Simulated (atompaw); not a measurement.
**A PAW (atompaw) potential for tellurium, from input to tests**

Task: generate the file, and judge it by its logarithmic derivatives, its ghosts and its cutoff.

Method: atompaw 4.2.0.5, PBE, scalar-relativistic.

## 1. Settings

Typed settings, in words:

```
element                 : tellurium (Te, Z = 52)
type                    : PAW
frozen core             : [Kr] 4d10
valence charge          : 6
reference configuration : 5s1.75 5p4.25
partial waves           : 5s (bound): rc 2.20 bohr; 5s channel at 0.5 Ry: rc 1.45 bohr; 5p (bound): rc 2.20 bohr; 5p channel at 2.45 Ry: rc 2.20 bohr; 5d channel at -0.1 Ry: rc 1.90 bohr
local potential         : troulliermartins scheme with l = 3 at 1 Ry, radius 2.15 bohr
core correction         : smooth core density matched at 2.15 bohr
augmentation charge     : sinc compensation charge, radius 1.75 bohr; PAW radius 2.20 bohr; waves and projectors: custom rrkj gramschmidtortho
```

## 2. The generation run

Te.input

```
Te 52
GGA-PBE scalarrelativistic loggrid 1500 logderivrange -3 5 201
5 5 4 0 0 0
5 0 1.75
5 1 4.25
0 0 0
c
c
c
c
v
c
c
c
v
c
c
2
2.20 1.75 2.15 2.15
y
0.5
n
y
2.45
n
y
-0.1
n
custom rrkj gramschmidtortho sinc
3 1 troulliermartins
2.20
1.45
2.20
2.20
1.90
PWSCFOUT
UPFDX 0.0125d0 UPFXMIN -7.d0 UPFZMESH 52.d0
END
```

The run is started by

```sh
$ atompaw < Te.input > Te.log
```

The output, the file Te (summary file):

```text
 Completed calculations for Te (AE)

 Exchange-correlation type: GGA, Perdew-Burke-Ernzerhof

 Radial integration grid is logarithmic 
 r0 =   1.6774151E-04 h =   8.7225585E-03   n =      1500 rmax =   8.0000000E+01

 Scalar relativistic calculation

 AEatom converged in  32 iterations
   nz     =  52.00
   delta  =       6.839599209511E-15

 All Electron Orbital energies:         
  n  l      occupancy      energy
  1  0      2.0000000E+00 -2.3247377E+03
  2  0      2.0000000E+00 -3.5651975E+02
  3  0      2.0000000E+00 -7.0970315E+01
  4  0      2.0000000E+00 -1.2108666E+01
  5  0      1.7500000E+00 -1.1245844E+00
  2  1      6.0000000E+00 -3.2003863E+02
  3  1      6.0000000E+00 -5.9113043E+01
  4  1      6.0000000E+00 -8.4351049E+00
  5  1      4.2500000E+00 -4.4792726E-01
  3  2      1.0000000E+01 -4.1189705E+01
  4  2      1.0000000E+01 -3.0865688E+00

 Total energy
   Total                    :   -13588.79461285003708

 ---
 Completed calculations for Te (SC)

 Exchange-correlation type: GGA, Perdew-Burke-Ernzerhof

 Radial integration grid is logarithmic 
 r0 =   1.6774151E-04 h =   8.7225585E-03   n =      1500 rmax =   8.0000000E+01

 Scalar relativistic calculation

 SCatom converged in   5 iterations
   nz     =  52.00
   delta  =       1.567962654141E-17

 Valence Electron Orbital energies:         
  n  l      occupancy      energy
   5  0      1.7500000E+00 -1.1245844E+00
   5  1      4.2500000E+00 -4.4792727E-01

 Total energy
   Total                    :   -13588.79461285735124
   Valence                  :     -362.21346441097631

 PAW parameters: 
       lmax =            2
         rc =    2.2188335014053435     
        irc =         1089
   rc_shape =    1.7532171187566057     
    rc_vloc =    2.1615205410491702     
    rc_core =    2.1615205410491702     
   Vloc: Norm-conserving Troullier-Martins with l= 3;e=   1.0000E+00
   Projector type: RRKJ pseudization + Gram-Schmidt ortho.
   Sinc^2 compensation charge shape zeroed at   1.7532E+00

 Number of basis functions     5
 No.   n  nodes  l      Energy         Cp coeff         Occ
  1    5    4    0   -0.1124584E+01  0.1000000E+01  0.1750000E+01
  2  999    5    0    0.5000000E+00  0.4690835E+00  0.0000000E+00
  3    5    3    1   -0.4479273E+00  0.1000000E+01  0.4250000E+01
  4  999    4    1    0.2450000E+01  0.2100567E-01  0.0000000E+00
  5  999    2    2   -0.1000000E+00  0.1000000E+01  0.0000000E+00

 Eigenvalues of overlap operator (in the basis of projectors):
    1        1.23362453E-03
    2        4.60957309E-02
    3        9.28895872E-01
    4        3.43434351E+00
    5        9.82101852E+02

 Orbital leakage outside PAW augmentation regions
   orb  is_core?  %out_of_sphere
   1 0    T           0.00
   2 0    T           0.00
   3 0    T           0.00
   4 0    T           0.01
   5 0    F          37.53
   2 1    T           0.00
   3 1    T           0.00
   4 1    T           0.05
   5 1    F          62.63
   3 2    T           0.00
   4 2    T           0.89

 Summary of PAW energies
   Total valence energy     :   -362.21351150348079
   Smooth energy            :     16.32559500321514
   One center               :   -378.53910650669593
   Smooth kinetic           :      5.43080541101961
   Vloc energy              :     -6.53496982726776
   Smooth exch-corr         :     -6.19702047639739
   One-center xc            :   -344.80633855256548

  Detected negative values for pseudo core + nhat
    which may cause trouble 
  Please try reducing rc_core and or adjusting compensation charge shape
```

It took 3.1 s on 1 thread of AMD EPYC 9R45, shared host.

All-electron and pseudo partial waves u(r) = r·R(r), from the program's wave files:

```csv
r (bohr),5s AE,5s PS,5p AE,5p PS
0.085,-0.1746,0.0786,-0.1056,0.0034
0.169,0.1325,0.1555,0.1312,0.0135
0.254,0.2582,0.2317,0.1925,0.0302
0.338,0.0887,0.3047,0.0696,0.0527
0.423,-0.1577,0.3756,-0.1032,0.0810
0.508,-0.3351,0.4427,-0.2379,0.1141
0.592,-0.4009,0.5048,-0.3047,0.1507
0.677,-0.3678,0.5630,-0.3074,0.1909
0.762,-0.2646,0.6159,-0.2599,0.2333
0.846,-0.1242,0.6629,-0.1807,0.2765
0.931,0.0324,0.7047,-0.0828,0.3206
1.015,0.1849,0.7403,0.0205,0.3638
1.100,0.3265,0.7705,0.1239,0.4064
1.185,0.4501,0.7949,0.2215,0.4471
1.269,0.5522,0.8134,0.3092,0.4850
1.354,0.6351,0.8267,0.3879,0.5205
1.438,0.6981,0.8347,0.4551,0.5525
1.523,0.7444,0.8379,0.5129,0.5815
1.608,0.7753,0.8364,0.5606,0.6069
1.692,0.7929,0.8307,0.5989,0.6284
1.777,0.7994,0.8210,0.6292,0.6466
1.862,0.7966,0.8076,0.6520,0.6611
1.946,0.7863,0.7910,0.6678,0.6719
2.031,0.7697,0.7712,0.6780,0.6793
2.115,0.7484,0.7487,0.6828,0.6830
2.200,0.7232,0.7232,0.6832,0.6832
```

## 3. Logarithmic derivatives

Taken from the files of the generation run. The phase is arctan(r·u′/u) with u = r·R, unwrapped, with energies in Ry. A pole is an energy at which the radial function vanishes at the test radius. The pseudo phase is shifted by a multiple of π to meet the all-electron one at the reference energy. Levels narrower than the energy grid can be missing from the poles. The last column is the largest difference on the grid between −1 and +1 Ry.

| channel | radius (bohr) | reference (Ry) | poles AE | poles PS | window around the reference with phases within 0.05 rad (Ry) | largest difference near zero (rad) |
| --- | --- | --- | --- | --- | --- | --- |
| s | 2.22 | -1.12 | 1.05 | -2.26, 1.05 | above -2.2 | 0.000 |
| p | 2.22 | -0.45 | 2.70 | 2.70, 3.34 | below 3.3 | 0.000 |
| d | 2.22 | -0.10 | -2.98 | 0.58 | -2.1 to 0.3 | 2.802 |

Phases (rad) along the scan:

```csv
E (Ry),d AE,d PS,s AE,s PS
-3.00,-1.544,-1.818,1.125,4.262
-2.52,-1.757,-1.835,0.993,4.124
-2.04,-1.811,-1.856,0.711,0.722
-1.56,-1.852,-1.882,0.015,0.017
-1.08,-1.896,-1.915,-0.841,-0.841
-0.60,-1.953,-1.961,-1.226,-1.226
-0.12,-2.033,-2.033,-1.395,-1.395
0.36,-2.162,-2.260,-1.488,-1.488
0.84,-2.396,-5.198,-1.549,-1.549
1.32,-2.867,-5.437,-1.595,-1.595
1.80,-3.576,-5.776,-1.633,-1.632
2.28,-4.080,-6.336,-1.667,-1.667
2.76,-4.331,-6.927,-1.701,-1.700
3.24,-4.467,-7.293,-1.737,-1.736
3.72,-4.551,-7.496,-1.779,-1.777
4.20,-4.609,-7.619,-1.832,-1.829
4.68,-4.653,-7.704,-1.905,-1.902
```

## 4. Cutoff and ghost test in a Bessel basis

This step uses the generator's waves and projectors in a separate script. Basis: spherical Bessel functions vanishing at 20 bohr, q² up to the cutoff; potential fixed at the reference.

All-electron valence levels (Ry): 5s -1.1246, 5p -0.4479. The lowest levels of each channel (Ry) by cutoff; the last column sums, over occupied levels, occupation times the distance from the level at 400 Ry. A positive value at high cutoff is not a bound level.

```csv
cutoff (Ry),s #1,s #2,p #1,d #1,f #1,Σ f·Δε (mRy)
6,-1.1245,-0.0386,-0.4457,0.0568,0.1128,9.9
8,-1.1246,-0.0387,-0.4473,0.0566,0.1128,2.8
10,-1.1246,-0.0387,-0.4477,0.0563,0.1128,1.4
12,-1.1246,-0.0389,-0.4478,0.0562,0.1127,1.0
15,-1.1246,-0.0407,-0.4479,0.0561,0.1127,0.5
18,-1.4864,-1.1246,-0.4479,0.0560,0.1127,0.3
400,-2.2532,-1.1246,-0.4480,0.0559,0.1127,0.0
```

The sum stays within 10 mRy from 6 Ry or less and within 1 mRy from 12 Ry. The sum leaves out empty levels, which can need more. Ghost test: ghost state, bound below the all-electron valence or empty levels of the same l: s at -30.7 eV.

## 5. Summary of results

```
                                                quantity                   value
               cutoffs for 10 and 1 mRy, occupied levels  6 Ry or less and 12 Ry
                                            bound ghosts          s at -30.66 eV
largest phase difference near zero energy, channels read               2.802 rad
         lowest eigenvalue of the overlap (Bessel basis)               0.022 (s)
        share of valence orbitals outside the PAW sphere        5s 38 %, 5p 63 %
                                                UPF file             not written
```

In words: A bound ghost (s) makes it unfit for use: electrons can fall into a state that the atom doesn't have. By its cutoff, 6 Ry or less for the looser tolerance, it is soft on the atom. The slowest occupied level is 5p: taken alone it needs 8 Ry to come within 1 mRy, against 6 Ry or less for 5s. Near zero energy the largest phase difference among the channels read is 2.80 rad, in the d channel (at the energies tabulated). A step near π is an extra or missing state, not a misfit of shape. At positive energy that is a spurious or a displaced resonance. The pseudo core plus compensation charge is negative at some radii, so no UPF file was written. All of this concerns the isolated atom, not yet a solid.
